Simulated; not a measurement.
CH₅FGeO, SMILES FC[O][GeH3], a rigid scan of one bond length

Computed with the program's Python interface.

Interactive session:
```pycon
>>> from dataclasses import dataclass
>>> import dft as az
>>> import numpy as np
>>> @dataclass
... class Settings:
...     basis: str = 'def2-SVP'
...     level: str = 'mp2'
...
>>> opts = Settings()
>>> molecule = (
...     az.Crystal.molecule()
...     .atom('F', (0.2058, 1.0993, -1.5395))
...     .atom('C', (0.8603, 0.9163, -0.3823))
...     .atom('O', (0.8856, -0.454, -0.1081))
...     .atom('Ge', (-0.6536, -0.981, 0.4032))
...     .atom('H', (1.9022, 1.2793, -0.5471))
...     .atom('H', (0.4254, 1.5206, 0.4566))
...     .atom('H', (-1.7088, -0.7537, -0.7436))
...     .atom('H', (-0.6533, -2.4867, 0.7383))
...     .atom('H', (-1.175, -0.1862, 1.7055))
... )
>>> symbols = [site.symbol for site in molecule.cartesian_sites]
>>> start = np.array([site.position_ang for site in molecule.cartesian_sites])
>>> axis = (start[4] - start[1]) / np.linalg.norm(start[4] - start[1])
>>> moving = [4]
>>> lengths, energies = [0.982, 1.026, 1.071, 1.116, 1.16, 1.205, 1.249, 1.316], []
>>> for length in lengths:
...     xyz = start.copy()
...     xyz[moving] += (length - np.linalg.norm(start[4] - start[1])) * axis
...     point = az.Crystal.molecule()
...     for symbol, place in zip(symbols, xyz):
...         point = point.atom(symbol, place.tolist())
...     job = point.calculation()
...     job = job.basis(gaussian=opts.basis)
...     job = job.correlation(opts.level)
...     r = job.run().report
...     energies.append(r['free_energy_ev'])
...     print(f'r = {length:6.3f} A  E = {energies[-1]:.5f} eV  <S^2> = {abs(r["mean_field"]["state"]["spin_squared"]):.3f}')
...
r =  0.982 A  E = -62333.94908 eV  <S^2> = 0.000
r =  1.026 A  E = -62334.14482 eV  <S^2> = 0.000
r =  1.071 A  E = -62334.24035 eV  <S^2> = 0.000
r =  1.116 A  E = -62334.25351 eV  <S^2> = 0.000
r =  1.160 A  E = -62334.20480 eV  <S^2> = 0.000
r =  1.205 A  E = -62334.10672 eV  <S^2> = 0.000
r =  1.249 A  E = -62333.97499 eV  <S^2> = 0.000
r =  1.316 A  E = -62333.72595 eV  <S^2> = 0.000
>>> # quartic fit about the minimum
>>> fit = np.polynomial.Polynomial.fit(lengths, np.array(energies) - min(energies), 4).convert()
>>> roots = [r.real for r in fit.deriv().roots() if abs(r.imag) < 1e-9 and fit.deriv(2)(r.real) > 0]
>>> r_e = min(roots, key=lambda r: abs(r - lengths[int(np.argmin(energies))]))
>>> print(f'minimum of the fit at {r_e:.4f} A, force constant {fit.deriv(2)(r_e):.2f} eV/A^2')
minimum of the fit at 1.1013 A, force constant 34.27 eV/A^2
```

Total energies depend on the basis set; only differences at equal settings carry meaning. The rest of the molecule is held rigid at a force-field or estimated start geometry, and the basis set is modest; single-reference methods fail as a bond breaks. The orbitals are restricted, so S² is zero by construction. S² is that of the Hartree-Fock reference. Hardware and time: 11 s on 1 thread of Arm Neoverse V2 (shared host), peak memory 0.25 GiB.
